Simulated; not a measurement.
# HfNbF3: from a guess to a relaxed structure, part 3 of 3

The task: take a trial cell of HfNbF3 to zero force and stress.

DFT PBE, scalar-relativistic, plane waves, PAW. The steps go on from the part before.

### 5 Changing settings: ecutwfc 51.4 Ry

input.yaml reads:

```yaml
crystal:
  lattice:
    - [4.3612771791, 0.0, 0.0]
    - [0.0, 4.3612771791, 0.0]
    - [0.0, 0.0, 4.3612771791]
  atoms:
    - { symbol: Hf, position: [0.0, 0.0, 0.0], spin: 1.48 }
    - { symbol: Nb, position: [0.5, 0.5, 0.5], spin: 1.4 }
    - { symbol: F, position: [0.0, 0.5, 0.5] }
    - { symbol: F, position: [0.5, 0.0, 0.5] }
    - { symbol: F, position: [0.5, 0.5, 0.0] }
basis:
  ecutwfc: "51.4 Ry"
kpoints:
  mp_grid: { grid: [10, 10, 10] }
hamiltonian:
  xc: pbe
scf:
  occupations: { method: gaussian, width: 0.1 }
output:
  forces: true
  eigenvalues: true
  stress: true
magnetization:
  spin_polarized: true
```

Run with:

```console
> dft run input.yaml --threads 1 --pin off --max-ram 2560MiB --backend cpu --events-out ev --progress --plain --runs-dir out
```

Log:

```text
Warning: RAYON_NUM_THREADS=1 ignored (pool sized by the plan → 1); use --threads N
Engine: dft, x86_64-unknown-linux-gnu
Pseudopotentials: kind: paw
Pseudopotential: Hf, paw, valence charge 26, recommended cutoff 420 eV (normal), Hf.paw
Pseudopotential: Nb, paw, valence charge 13, recommended cutoff 420 eV (normal), Nb.paw
Pseudopotential: F, paw, valence charge 7, recommended cutoff 420 eV (normal), F.paw
Functional definition: PBE
  parameter kappa = 0.804
  parameter beta = 0.06672455060314922
  exchange = pbe_x(kappa = kappa, mu = beta*pi^2/3)
  correlation = pbe_c(beta = beta)
Crystal: 5 atoms, lattice volume = 82.955 Å³
Basis set: ecut = 699.3326265218916 eV, 3431 PW (Γ), exchange–correlation on 80×80×80 points (8 copies of the dense FFT grid, shifted against one another)
Bands: 38, of which v1, the nominal top of the filled ones, is band 30 counted from 1 (29 counted from 0)
Symmetry: 48 space group operations
Space group: Pm-3m (ITA 221), of the structure as read, at distance tolerance 4.4e-5 Å
Magnetic group: BNS 221.92 (UNI 1594), of the structure as read, at distance tolerance 4.4e-5 Å
k-points: 56 of 1000
Non-local potential: Hf, projectors of the file, l = 0: 3, l = 1: 2, l = 2: 2, l = 3: 3
Non-local potential: Nb, projectors of the file, l = 0: 3, l = 1: 2, l = 2: 2, l = 3: 1
Non-local potential: F, projectors of the file, l = 0: 2, l = 1: 2, l = 2: 1
PAW form: soft (Blöchl's): semilocal exchange-correlation on the pseudo side does not see the compensation charge
PAW one-centre angular grid: Hf, 590 points (default); XC on 64 Gauss nodes
PAW one-centre angular grid: Nb, 590 points (default); XC on 64 Gauss nodes
PAW one-centre angular grid: F, 110 points (default); XC on 64 Gauss nodes
Initial density: superposition of atomic densities (chi_scale 0.1, normalization cell, long waves kept (reshape's long-wave potential 0.06 eV rms))
Starting moments: Σ|m| = 2.88 μB on 2 of 5 sites
Initial wavefunctions: pseudopotential atomic-orbital guess
Functional: x = pbe(κ = 0.804, μ = 0.2195149727645171), c = pbe(β = 0.06672455060314922)
SCF iter   1: F=—  HF=-22713.476128 eV  |F-HF|=—  |Δ(HF+E_count)|=         —  Δρ=1.96e-1 (↑1.96e-1 ↓1.54e-1)  dr2=1.41e2  dr2_m=1.72e0  M=4.200 μB ∫|m|=4.220 μB  β_m=0.30  ethr=3.10e-3  ⟨swp⟩=5.2  Hψ=15252  notcnv=0  defer=15
Mixer restart at iter 1: flushing history
preconditioner: auto → Kerker (q_TF=auto, 2.585 Å⁻¹)  [metal: Δε(μ)=0.002 eV  Ē_g=13.614 eV  σ=0.100 eV  W_gap=0.01  n_scr=26 (ndim 8)  ℏωp=27.0 eV  f_vac=0.000  D(μ)=8.03/eV (n_scr^D=92)]
spin=Collinear: Kerker preconditioning applied to the charge; magnetization (m = ρ↑ − ρ↓) channel mixes plain (no charge-response kernel on spin).
SCF iter   2: F=—  HF=-22699.299020 eV  |F-HF|=—  |Δ(HF+E_count)|=    1.42e1  Δρ=8.13e-2 (↑8.13e-2 ↓4.08e-2)  dr2=3.46e1  dr2_m=5.87e-1  M=4.772 μB ∫|m|=4.773 μB  β_m=0.37  ethr=3.10e-3  ⟨swp⟩=3.9  Hψ=10766  notcnv=0  defer=218
SCF iter   3: F=—  HF=-22695.687150 eV  |F-HF|=—  |Δ(HF+E_count)|=    3.61e0  Δρ=3.31e-2 (↑3.31e-2 ↓3.13e-2)  dr2=9.21e0  dr2_m=1.20e-1  M=5.128 μB ∫|m|=5.128 μB  β_m=0.49  ethr=3.10e-3  ⟨swp⟩=3.6  Hψ=9639  notcnv=0  defer=118
SCF iter   4: F=—  HF=-22693.134926 eV  |F-HF|=—  |Δ(HF+E_count)|=    2.55e0  Δρ=4.02e-2 (↑4.02e-2 ↓1.96e-2)  dr2=8.03e-1  dr2_m=5.85e-1  M=5.307 μB ∫|m|=5.308 μB  β_m=0.75  ethr=3.10e-3  ⟨swp⟩=3.2  Hψ=9835  notcnv=0  defer=228
SCF iter   5: F=—  HF=-22695.206574 eV  |F-HF|=—  |Δ(HF+E_count)|=    2.07e0  Δρ=1.25e-2 (↑1.25e-2 ↓5.68e-3)  dr2=1.08e-1  dr2_m=4.22e-2  M=5.092 μB ∫|m|=5.096 μB  β_m=0.69  ethr=1.34e-3  ⟨swp⟩=3.5  Hψ=9554  notcnv=0  defer=218
SCF iter   6: F=—  HF=-22695.255705 eV  |F-HF|=—  |Δ(HF+E_count)|=   4.91e-2  Δρ=4.07e-3 (↑4.07e-3 ↓2.81e-3)  dr2=1.36e-2  dr2_m=5.30e-3  M=4.967 μB ∫|m|=4.973 μB  β_m=0.63  ethr=1.81e-4  ⟨swp⟩=3.0  Hψ=9153  notcnv=0  defer=116
SCF iter   7: F=—  HF=-22695.245910 eV  |F-HF|=—  |Δ(HF+E_count)|=         —  Δρ=2.46e-3 (↑2.46e-3 ↓1.41e-3)  dr2=5.44e-3  dr2_m=1.73e-3  M=4.967 μB ∫|m|=4.973 μB  β_m=0.63  ethr=2.27e-5  ⟨swp⟩=2.0  Hψ=7818  notcnv=0  defer=112
Mixer restart at iter 7: flushing history
SCF iter   8: F=—  HF=-22695.249653 eV  |F-HF|=—  |Δ(HF+E_count)|=   3.74e-3  Δρ=1.37e-3 (↑1.37e-3 ↓6.15e-4)  dr2=2.91e-3  dr2_m=3.49e-4  M=4.965 μB ∫|m|=4.971 μB  β_m=0.82  ethr=9.07e-6  ⟨swp⟩=2.8  Hψ=7689  notcnv=0  defer=112
SCF iter   9: F=—  HF=-22695.251868 eV  |F-HF|=—  |Δ(HF+E_count)|=   2.22e-3  Δρ=3.74e-4 (↑3.74e-4 ↓3.65e-4)  dr2=6.50e-4  dr2_m=1.09e-5  M=4.964 μB ∫|m|=4.970 μB  β_m=0.71  ethr=4.85e-6  ⟨swp⟩=2.2  Hψ=7397  notcnv=0  defer=116
SCF iter  10: F=—  HF=-22695.251577 eV  |F-HF|=—  |Δ(HF+E_count)|=   2.91e-4  Δρ=4.17e-4 (↑4.17e-4 ↓2.41e-4)  dr2=1.48e-4  dr2_m=5.33e-5  M=4.961 μB ∫|m|=4.967 μB  β_m=0.70  ethr=1.08e-6  ⟨swp⟩=2.0  Hψ=7541  notcnv=0  defer=116
SCF iter  11: F=—  HF=-22695.251755 eV  |F-HF|=—  |Δ(HF+E_count)|=   1.78e-4  Δρ=2.81e-4 (↑2.81e-4 ↓1.43e-4)  dr2=1.02e-4  dr2_m=1.81e-5  M=4.958 μB ∫|m|=4.965 μB  β_m=0.85  ethr=2.47e-7  ⟨swp⟩=2.1  Hψ=7076  notcnv=0  defer=116
SCF iter  12: F=—  HF=-22695.251855 eV  |F-HF|=—  |Δ(HF+E_count)|=   1.00e-4  Δρ=1.40e-4 (↑1.40e-4 ↓8.43e-5)  dr2=3.38e-5  dr2_m=2.11e-6  M=4.953 μB ∫|m|=4.960 μB  β_m=0.82  ethr=1.71e-7  ⟨swp⟩=2.5  Hψ=7580  notcnv=0  defer=116
SCF iter  13: F=—  HF=-22695.251707 eV  |F-HF|=—  |Δ(HF+E_count)|=   1.48e-4  Δρ=4.68e-5 (↑4.68e-5 ↓4.31e-5)  dr2=5.56e-6  dr2_m=6.47e-7  M=4.951 μB ∫|m|=4.957 μB  β_m=0.91  ethr=5.64e-8  ⟨swp⟩=2.0  Hψ=7529  notcnv=0  defer=116
SCF iter  14: F=—  HF=-22695.251711 eV  |F-HF|=—  |Δ(HF+E_count)|=   3.54e-6  Δρ=1.09e-5 (↑1.09e-5 ↓9.72e-6)  dr2=2.10e-7  dr2_m=1.63e-8  M=4.950 μB ∫|m|=4.956 μB  β_m=0.95  ethr=9.27e-9  ⟨swp⟩=2.0  Hψ=7610  notcnv=0  defer=116
SCF iter  15: F=—  HF=-22695.251711 eV  |F-HF|=—  |Δ(HF+E_count)|=   1.47e-7  Δρ=2.47e-6 (↑2.47e-6 ↓1.66e-6)  dr2=8.30e-9  dr2_m=1.13e-9  M=4.949 μB ∫|m|=4.956 μB  β_m=0.98  ethr=3.50e-10  ⟨swp⟩=2.0  Hψ=7249  notcnv=0  defer=116
SCF iter  16: F=-22695.251711 eV  HF=-22695.251711 eV  |F-HF|=9.82e-10  |Δ(HF+E_count)|=   1.20e-8  Δρ=5.69e-7 (↑5.69e-7 ↓5.31e-7)  dr2=8.65e-10  dr2_m=1.20e-11  M=4.949 μB ∫|m|=4.956 μB  ethr=1.38e-11  ⟨swp⟩=5.2  Hψ=15291  notcnv=0
SCF 1 converged in 16 iterations: F = -22695.251711 eV  dr2 = 8.65e-10
SCF converged after 16 iterations
Magnetization: 4.9493 μB (32.4746 up, 27.5254 down)
Absolute magnetization: 4.9646 μB (∫|ρ↑−ρ↓|, with the PAW one-centre terms)
Spin contamination: 0.0058 ħ² per cell (⟨S²⟩ above its minimum at these occupations)
Per-site moments (μB) at R_I (Å): [(1.3110780819880545, 1.2721040755399957), (1.2971939686282898, 0.8995134181893749), (0.11725954904607874, 0.8995134181893749), (0.11725954904607826, 0.8995134181893749), (0.11725954904607828, 0.8995134181893749)]
Free energy (F): -22695.251711 eV
Harris-Foulkes:  -22695.251711 eV  (|F-HF|=9.82e-10)
Internal energy: -22695.235518 eV  (E = F + TS)
E sigma→0 (E₀):  -22695.243614 eV
Entropy (-TS):   -0.016193 eV (-3.239 meV/atom)
Fermi energy:    11.925133 eV
--- Per-component energies (eV) ---
  E_band       = -405.375705
  E_kinetic    = 1430.897773
  E_local      = -8629.027739  (includes V_loc(G=0)·N_el)
  E_nonlocal   = -902.461546
  E_hartree    = 3676.942455
  E_xc         = -709.648470
  E_vxc        = -778.784725  (∫ρ·V_xc dr)
  E_paw        = -10601.184681  (= ΣΔE_a)
  E_vpaw       = 1120.114015  (= ΣTr[D̂ρ^β])
  E_aug_tail   = 0.000514  (compensation charges beyond the density's cutoff)
  E_ewald      = -6960.753824
  E_smearing   = -0.016193  (= −TS)
  E_closure    = 0.000000  (closes the sum)
  Σ components = -22695.251711   (vs F -22695.251711, Δ=0.00e0)
--- Forces (eV/Å), atoms counted from 1 ---
  atom   1  Hf    -0.00000000     0.00000000     0.00000000
  atom   2  Nb     0.00000000    -0.00000000    -0.00000000
  atom   3  F      0.00000000    -0.00000000     0.00000000
  atom   4  F     -0.00000000    -0.00000000     0.00000000
  atom   5  F      0.00000000    -0.00000000    -0.00000000
  max |Σ_I F_I| component: 4.00e-29 eV/Å
--- Stress (GPa, compression-positive) ---
       -0.015923       0.000000      -0.000000
        0.000000      -0.015923       0.000000
        0.000000       0.000000      -0.015923
  P = ⅓ Tr σ = -0.0159 GPa (-0.159 kbar)
--- Band table (eV; the first three rows and the last of 112) ---
  k-point 0 ↑: bands = ["-52.2980", "-45.0431", "-21.2393", "-21.2393", "-21.2393", "-20.9895", "-20.9895", "-20.9895", "-14.1061", "-13.9191", "-13.9191", "-2.0693", "-2.0665", "-2.0665", "-2.0665", "-2.0613", "-2.0613", "-2.0613", "3.9897", "3.9897", "3.9897", "4.9603", "4.9603", "4.9603", "4.9754", "4.9754", "4.9754", "8.2307", "10.0607", "10.0607", "10.0607", "10.7347", "10.7347", "12.7836", "12.7836", "12.7836", "12.8494", "12.8494"]
  k-point 1 ↑: bands = ["-52.2979", "-45.0430", "-21.2516", "-21.2388", "-21.2388", "-20.9915", "-20.9899", "-20.9899", "-14.0903", "-13.9188", "-13.8959", "-2.0693", "-2.0663", "-2.0663", "-2.0663", "-2.0615", "-2.0612", "-2.0612", "3.8944", "3.9947", "3.9947", "4.8246", "4.9131", "4.9131", "4.9338", "4.9661", "4.9661", "8.4111", "10.0892", "10.1609", "10.1609", "10.7982", "10.8105", "12.7354", "12.7715", "12.7715", "12.8423", "13.0217"]
  k-point 2 ↑: bands = ["-52.2979", "-45.0428", "-21.2836", "-21.2372", "-21.2372", "-20.9964", "-20.9908", "-20.9908", "-14.0618", "-13.9178", "-13.8219", "-2.0694", "-2.0660", "-2.0660", "-2.0657", "-2.0620", "-2.0610", "-2.0610", "3.6201", "4.0110", "4.0110", "4.5162", "4.7825", "4.7825", "4.8663", "4.9511", "4.9511", "8.8774", "10.1686", "10.4285", "10.4285", "10.9665", "11.0159", "12.6050", "12.7277", "12.7277", "12.8213", "13.4156"]
  k-point 55 ↓: bands = ["-51.7343", "-43.7438", "-20.1839", "-20.1839", "-20.1839", "-19.9349", "-19.9349", "-19.9349", "-13.3262", "-13.3262", "-13.3262", "-1.9553", "-1.9230", "-1.9230", "-1.9230", "-1.8983", "-1.8983", "-1.8983", "3.0044", "3.1258", "3.1258", "3.8958", "3.8958", "3.8958", "5.6725", "5.6725", "5.6725", "12.5766", "12.5766", "12.5766", "12.9154", "13.8967", "13.8967", "13.8967", "14.2050", "14.2050", "16.5700", "16.5700"]
```

It took 2.3 min on 1 thread of Intel Xeon at 2.50GHz (Skylake/Cascade Lake), shared host; peak memory 0.83 GiB.

```tsv
run	ending	energy change	pressure (GPa)	gap (eV)	abs. moment (μB)	force (eV/Å)	cycles	time
step 4	converged	0	0.0	0.00	4.96	0.00	-	3 min
variant	converged	-4.3 meV/atom	0.0	0.00	4.96	0.00	16	2.3 min
```

Changing the cutoff moves the energy by -4.3 meV/atom. More plane waves (699.333 against 420 eV) lower the energy, so the reference carries at least that much basis error.

### 6 Results

This closing draws on all 3 parts. Changes of volume or cell count from the first structure of part 1.

```
                                                              quantity                                                                      value
                                symmetry at the end (tolerance 0.05 Å)                                                space group Pm-3m (No. 221)
                                                     conventional cell  a = 4.361 Å, b = 4.361 Å, c = 4.361 Å, α = 90.00°, β = 90.00°, γ = 90.00°
                                                                volume                                                              16.59 Å³/atom
energy over the elements (uncorrected; H, N, O, F and Cl as molecules)                                                              -0.96 eV/atom
                                                       gap on the mesh                                                               none (metal)
                                                          total moment                                                               4.95 μB/cell
```

The symmetry goes from space group P4/mmm (No. 123) to space group Pm-3m (No. 221), and the volume per atom grows by 4.8 % from the first guess. It lies below the elements, which doesn't yet make it stable: competing phases were not computed in this session. No finished test with a distortion of lower symmetry is shown, so the end may be a saddle point. The runs treat Hf without spin-orbit coupling. Other magnetic orders were not searched.
